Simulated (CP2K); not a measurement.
# One shape, several levels: CH5B2ClOSi (SMILES B[SiH](Cl)BC=O)

Wanted: a comparison of 3 runs (PM3, PM6, GFN0-xTB) of CH5B2ClOSi. 

The results are computed with CP2K 2026.2.

5 further runs of the same task are left out: 4 that didn't finish, 1 set aside as unsound or not needed.

**1. The system as given**

The species is CH5B2ClOSi (11 atoms), meant as a singlet with charge 0. SMILES: `B[SiH](Cl)BC=O`. The shape comes from a force field and isn't a relaxed structure. This is one conformer, not always the lowest.

Bond lengths: B1–Si2 1.888 Å, Si2–Cl3 2.102 Å, Si2–B4 1.988 Å, B4–C5 1.550 Å, C5–O6 1.239 Å, B1–H7 1.155 Å, B1–H8 1.239 Å, Si2–H9 1.449 Å, B4–H10 1.155 Å, C5–H11 1.079 Å. Some angles: B1–Si2–Cl3 109.8°, B1–Si2–B4 111.0°, Cl3–Si2–B4 108.9°, Si2–B4–C5 117.4°, B4–C5–O6 118.7°, B1–Si2–H9 108.5°, Cl3–Si2–H9 111.2°, B4–Si2–H9 107.4°, Si2–B1–H7 123.2°, Si2–B1–H8 117.8°.

**2. Energy and forces at PM3 (run 1)**

job.inp

```
&GLOBAL
  PROJECT job
  RUN_TYPE ENERGY_FORCE
  PRINT_LEVEL MEDIUM
&END GLOBAL

&FORCE_EVAL
  METHOD QUICKSTEP
  &DFT
    ! Quickstep
    &QS
      METHOD PM3
      EPS_DEFAULT 1.0E-10
      &SE
        &COULOMB
          CUTOFF [angstrom] 50
          RC_RANGE [angstrom] 0
        &END COULOMB
        &EXCHANGE
          CUTOFF [angstrom] 50
          RC_RANGE [angstrom] 0
        &END EXCHANGE
      &END SE
    &END QS
    ! no periodic images
    &POISSON
      PERIODIC NONE
      POISSON_SOLVER ANALYTIC
    &END POISSON
    &SCF
      SCF_GUESS ATOMIC
      EPS_SCF 1.0E-07
      MAX_SCF 100
      &DIAGONALIZATION
        ALGORITHM STANDARD
      &END DIAGONALIZATION
      &MIXING
        METHOD DIRECT_P_MIXING
        ALPHA 0.4
      &END MIXING
    &END SCF
    &PRINT
      &MOMENTS
        PERIODIC F
        REFERENCE COM
        MAX_MOMENT 1
      &END MOMENTS
      &MO ON
        ENERGIES T
        OCCUPATION_NUMBERS T
        NDIGITS 6
        &EACH
          QS_SCF 0
        &END EACH
        ADD_LAST NUMERIC
      &END MO
      &HIRSHFELD OFF
      &END HIRSHFELD
    &END PRINT
  &END DFT
  ! structure
  &SUBSYS
    ! box in angstrom
    &CELL
      ABC 12.4 12.3 12.5
      PERIODIC NONE
    &END CELL
    &COORD
      UNIT bohr
      B     -3.4117115    -1.3029662    -0.6426959
      Si     0.0351489    -1.5662050    -1.5272767
      Cl     0.7018443     0.3543236    -4.9389882
      B      2.2296879    -0.0948643     1.1444181
      C      1.8158378     2.7234733     1.8258534
      O      3.1036862     3.6690922     3.5385122
      H     -4.7313073    -3.0311207    -0.4516445
      H     -4.3034733     0.8413061    -0.3467647
      H      0.6767109    -4.2190025    -1.7438393
      H      3.5553307    -1.4027437     2.2839230
      H      0.4516445     3.9208038     0.8976199
    &END COORD
    &TOPOLOGY
      &CENTER_COORDINATES
      &END CENTER_COORDINATES
    &END TOPOLOGY
  &END SUBSYS
  ! extra output
  &PRINT
    &FORCES ON
    &END FORCES
  &END PRINT
&END FORCE_EVAL
```

Run with:

```bash
$ OMP_NUM_THREADS=1 cp2k.psmp -i job.inp > job.out 2>&1
```

Standard output:

```text
CP2K| version string:                                       CP2K version 2026.2
[...]
 GLOBAL| Method name                                                        CP2K
[...]
 GLOBAL| Run type                                                   ENERGY_FORCE
[...]
                             - Atoms:                                         11
[...]
                             - Spherical basis functions:                     29
[...]
 Number of electrons:                                                         32
[...]
     1 P_Mix/Diag. 0.40E+00    0.0     0.80079749       -30.1013214742 -3.01E+01
[...]
    41 DIIS/Diag.  0.82E-07    0.0     0.00000009       -36.5016606383 -8.53E-14
  *** SCF run converged in    41 steps ***
  Core-core repulsion energy [eV]:                           1984.31990379314675
  Core Hamiltonian energy [eV]:                             -1511.69451762104518
  Two-electron integral energy [eV]:                        -2931.77217040371443
  Electronic energy [eV]:                                   -2977.58060282290262
  Total energy [eV]:                                         -993.26069902975564
  Atomic reference energy [eV]:                               992.15792919298781
  Heat of formation [kcal/mol]:                               -25.43047858321252
[...]
 SE_DIPOLE| Moment [Debye]          1.67944518       1.75031894      -0.17439957
 SE_DIPOLE| Derivative [a.u.]       0.00000000       0.00000000       0.00000000
 ENERGY| Total FORCE_EVAL ( QS ) energy [hartree]            -36.501660638271396
 FORCES| Atomic forces [hartree/bohr]
 FORCES|   Atom     x               y               z               |f|
 FORCES|      1 -4.61833086E-03  3.64465936E-02  1.43565842E-03   3.67660752E-02
 FORCES|      2  9.50333174E-03  8.41739490E-03  1.28569439E-02   1.80683939E-02
 FORCES|      3  1.01514632E-04 -1.75282662E-03  2.08043443E-03   2.72229936E-03
 FORCES|      4 -2.31885579E-02  6.01337981E-04 -2.10218812E-02   3.13047970E-02
 FORCES|      5  4.30091868E-02  2.34496483E-02  5.22849885E-02   7.16477228E-02
 FORCES|      6 -3.20885448E-02 -1.94778968E-02 -4.13892456E-02   5.58760487E-02
 FORCES|      7 -6.34637628E-03 -1.11263870E-02  2.21499427E-03   1.29991992E-02
 FORCES|      8  9.54700121E-03 -2.23738961E-02 -2.83937096E-03   2.44907837E-02
 FORCES|      9  3.17655121E-03 -6.57665396E-03 -4.95586617E-03   8.82629392E-03
 FORCES|     10  9.12005648E-03 -1.21151417E-02  6.17357447E-03   1.63726941E-02
 FORCES|     11 -8.21583233E-03  4.50782734E-03 -6.84023009E-03   1.16021186E-02
 FORCES| Sum    -2.22044605E-16 -8.04911693E-16  3.53883589E-16
 FORCES| Total atomic force                                       9.06873880E-16
[...]
```

Run time: 0.49 s. Hardware: 1 thread of Arm Neoverse N1, shared host; peak memory 0.13 GiB.

**3. Energy and gradient at PM6 (run 2)**

molecule.xyz

```xyz
11

B     -1.805400    -0.689500    -0.340100
Si     0.018600    -0.828800    -0.808200
Cl     0.371400     0.187500    -2.613600
B      1.179900    -0.050200     0.605600
C      0.960900     1.441200     0.966200
O      1.642400     1.941600     1.872500
H     -2.503700    -1.604000    -0.239000
H     -2.277300     0.445200    -0.183500
H      0.358100    -2.232600    -0.922800
H      1.881400    -0.742300     1.208600
H      0.239000     2.074800     0.475000
```

mol.inp

```
&GLOBAL
  PROJECT mol
  RUN_TYPE ENERGY_FORCE
  PRINT_LEVEL MEDIUM
&END

&FORCE_EVAL
  METHOD Quickstep
  &DFT
    &QS
      METHOD PM6
      EPS_DEFAULT 1.0E-10
      &SE
        &COULOMB
          CUTOFF [angstrom] 50
          RC_RANGE [angstrom] 0
        &END
        &EXCHANGE
          CUTOFF [angstrom] 50
          RC_RANGE [angstrom] 0
        &END
      &END
    &END
    &POISSON
      PERIODIC NONE
      POISSON_SOLVER ANALYTIC
    &END
    ! self-consistent field
    &SCF
      SCF_GUESS ATOMIC
      EPS_SCF 1.0E-06
      MAX_SCF 80
      &DIAGONALIZATION
        ALGORITHM STANDARD
      &END
      &MIXING
        METHOD DIRECT_P_MIXING
        ALPHA 0.4
      &END
    &END
    ! extra output
    &PRINT
      &MOMENTS
        PERIODIC F
        REFERENCE COM
        MAX_MOMENT 1
      &END
      &MO ON
        ENERGIES T
        OCCUPATION_NUMBERS T
        NDIGITS 6
        &EACH
          QS_SCF 0
        &END
        ADD_LAST NUMERIC
      &END
      &HIRSHFELD OFF
      &END
    &END
  &END
  ! atoms, cell and kinds
  &SUBSYS
    &CELL
      ABC 20.4 20.3 20.5
      PERIODIC NONE
    &END
    &TOPOLOGY
      COORD_FILE_NAME molecule.xyz
      COORD_FILE_FORMAT XYZ
      &CENTER_COORDINATES
      &END
    &END
  &END
  ! extra output
  &PRINT
    &FORCES ON
    &END
  &END
&END
```

Run with:

```bash
$ OMP_NUM_THREADS=1 cp2k.psmp -i mol.inp > mol.out 2>&1
```

Standard output:

```text
CP2K| version string:                                       CP2K version 2026.2
[...]
 GLOBAL| Method name                                                        CP2K
[...]
 GLOBAL| Run type                                                   ENERGY_FORCE
[...]
                             - Atoms:                                         11
[...]
                             - Spherical basis functions:                     39
[...]
 Number of electrons:                                                         32
[...]
     1 P_Mix/Diag. 0.40E+00    0.0     0.76244807       -27.3220031664 -2.73E+01
[...]
    21 DIIS/Diag.  0.17E-06    0.0     0.00000062       -33.6314073268 -2.71E-12
  *** SCF run converged in    21 steps ***
  Core-core repulsion energy [eV]:                           1963.18137348865503
  Core Hamiltonian energy [eV]:                             -1438.56433824176156
  Two-electron integral energy [eV]:                        -2879.54833930456152
  Electronic energy [eV]:                                   -2878.33850789404232
  Total energy [eV]:                                         -915.15713440538730
  Atomic reference energy [eV]:                               917.99097219298790
  Heat of formation [kcal/mol]:                                65.34985702646200
[...]
 SE_DIPOLE| Moment [Debye]          1.95374716       1.71070994       0.54073698
 SE_DIPOLE| Derivative [a.u.]       0.00000000       0.00000000       0.00000000
 ENERGY| Total FORCE_EVAL ( QS ) energy [hartree]            -33.631407326787020
 FORCES| Atomic forces [hartree/bohr]
 FORCES|   Atom     x               y               z               |f|
 FORCES|      1 -3.91467839E-02  4.73809943E-02  9.49986249E-03   6.21906480E-02
 FORCES|      2  3.70665684E-02 -8.62202692E-03 -2.56411751E-02   4.58883395E-02
 FORCES|      3 -1.79869673E-03 -2.97795046E-03  4.93175119E-03   6.03536814E-03
 FORCES|      4 -1.20531360E-02 -9.57728293E-03 -1.19501864E-02   1.94886990E-02
 FORCES|      5  3.20887184E-02  4.10043623E-02  4.73294908E-02   7.03642258E-02
 FORCES|      6 -1.95805779E-02 -1.53595406E-02 -2.67584228E-02   3.65421361E-02
 FORCES|      7 -1.26771592E-02 -1.37520424E-02  3.76125182E-03   1.90781564E-02
 FORCES|      8  5.44922334E-03 -2.38500832E-02 -1.25453726E-03   2.44968236E-02
 FORCES|      9  4.70642349E-03 -8.98304262E-03 -5.38201548E-03   1.14809219E-02
 FORCES|     10  1.45788327E-02 -7.33730072E-03  1.33041197E-02   2.10565416E-02
 FORCES|     11 -8.63341263E-03  2.07391324E-03 -7.84013899E-03   1.18450289E-02
 FORCES| Sum    -1.24900090E-16  2.77555756E-17 -2.08166817E-16
 FORCES| Total atomic force                                       2.44343668E-16
[...]
```

It took 0.46 s on 1 thread of Arm Neoverse N1, shared host; peak memory 0.14 GiB.

**4. Energy and forces at GFN0-xTB (run 3)**

molecule.xyz is that of step 3.

run.py

```python
import numpy as np
from ase.io import read
from ase.calculators.cp2k import CP2K

atoms = read("molecule.xyz")
atoms.set_cell([16.4, 16.3, 16.5])
atoms.center()
cp2k_input = """
&FORCE_EVAL
   METHOD QUICKSTEP
   &DFT
      ! Quickstep
      &QS
         METHOD XTB
         EPS_DEFAULT 1.0E-10
         &XTB
            GFN_TYPE 0
            CHECK_ATOMIC_CHARGES F
         &END XTB
      &END QS
      &POISSON
         PERIODIC NONE
         POISSON_SOLVER ANALYTIC
      &END POISSON
      &SCF
         SCF_GUESS ATOMIC
         EPS_SCF 1.0E-07
         MAX_SCF 150
         ADDED_MOS 2
         &DIAGONALIZATION
            ALGORITHM STANDARD
         &END DIAGONALIZATION
         &MIXING
            METHOD DIRECT_P_MIXING
            ALPHA 0.4
         &END MIXING
      &END SCF
      ! extra output
      &PRINT
         &MOMENTS
            PERIODIC F
            REFERENCE COM
            MAX_MOMENT 1
         &END MOMENTS
         &MO ON
            ENERGIES T
            OCCUPATION_NUMBERS T
            NDIGITS 6
            &EACH
               QS_SCF 0
            &END EACH
            ADD_LAST NUMERIC
         &END MO
         &HIRSHFELD OFF
         &END HIRSHFELD
      &END PRINT
   &END DFT
   ! structure
   &SUBSYS
   &END SUBSYS
&END FORCE_EVAL
"""
cp2k = CP2K(command="cp2k.psmp -s", label="molecule", inp=cp2k_input, basis_set=None, basis_set_file=None, potential_file=None, pseudo_potential=None, xc=None, cutoff=None, max_scf=None, charge=None, uks=False,
            force_eval_method=None, print_level="LOW", poisson_solver=None, stress_tensor=False)
atoms.calc = cp2k
e = atoms.get_potential_energy()
f = atoms.get_forces()
print(f"energy = {e:.6f} eV")
print("forces (eV/angstrom):")
for s, v in zip(atoms.get_chemical_symbols(), f):
    print(f"{s:2s} {v[0]:10.5f} {v[1]:10.5f} {v[2]:10.5f}")
```

Run with:

```bash
$ OMP_NUM_THREADS=1 python run.py
```

Standard output:

```text
energy = -456.825554 eV
forces (eV/angstrom):
B    -0.61473    1.25024    0.06379
Si    1.09623    0.09163    0.08484
Cl   -0.06995   -0.33653    0.37566
B    -1.08523    0.25770   -0.94802
C     1.97693    0.21305    2.03441
O    -0.90450   -0.64659   -1.20673
H    -0.41140   -0.40548    0.11445
H     0.18840   -0.69127   -0.06401
H     0.06811    0.13418   -0.30489
H     0.46411   -0.18735    0.42383
H    -0.70797    0.32041   -0.57334
```

molecule.out:

```text
CP2K| version string:                                       CP2K version 2026.2
 CP2K| Input file name                                              molecule.inp

[... 19 lines left out ...]
 *** WARNING in qs_kind_types.F:2330 :: Information provided in the input ***
[... 8 lines left out ...]
 *** WARNING in qs_kind_types.F:2330 :: Information provided in the input ***
[... 44 lines left out ...]
  Repulsive potential energy:                                   0.12909520110585
[... 2 lines left out ...]
  Dispersion energy:                                           -0.00347786983702
[... 4 lines left out ...]
 TB_DIPOLE| Ref. Point [Bohr]      16.76195556      15.89682353      15.16211722
[... 2 lines left out ...]
 TB_DIPOLE| Derivative [a.u.]       0.00000000       0.00000000       0.00000000
[... 42 lines left out ...]
 -------------------------------------------------------------------------------
```

Wall time 1.4 s (1 thread of Arm Neoverse N1, shared host); peak memory 0.14 GiB.

**5. All runs side by side**

```csv
run,level,SCF convergence threshold,iteration cap,energy (Eh),dipole moment (D),HOMO energy (eV),heat of formation (kcal/mol),wall time
1,PM3,1e-07,100,-36.501661,2.43,-10.00,-25.4,0.49 s
2,PM6,1e-06,80,-33.631407,2.65,-9.08,65.3,0.46 s
3,GFN0-xTB,1e-07,150,-16.788031,2.99,-9.94,–,1.4 s
```

**6. Summary of results**

| quantity | value |
| --- | --- |
| run 3: total energy | -16.78803 Eh |
| run 3: dipole moment (from atomic charges alone) | 2.99 D |
| run 3: HOMO energy | -9.94 eV |
| run 3: LUMO energy | -8.96 eV |
| run 3: HOMO–LUMO gap | 0.98 eV |
| run 3: dispersion energy | -9.13 kJ/mol |

The dipole moment (its size) runs from 2.43 D (PM3) to 2.99 D (GFN0-xTB). Some of these are taken from atomic charges alone. Force-field and semi-empirical energies have zeros of their own, so their totals don't compare. All runs together took 2.3 s, the longest 1.4 s.
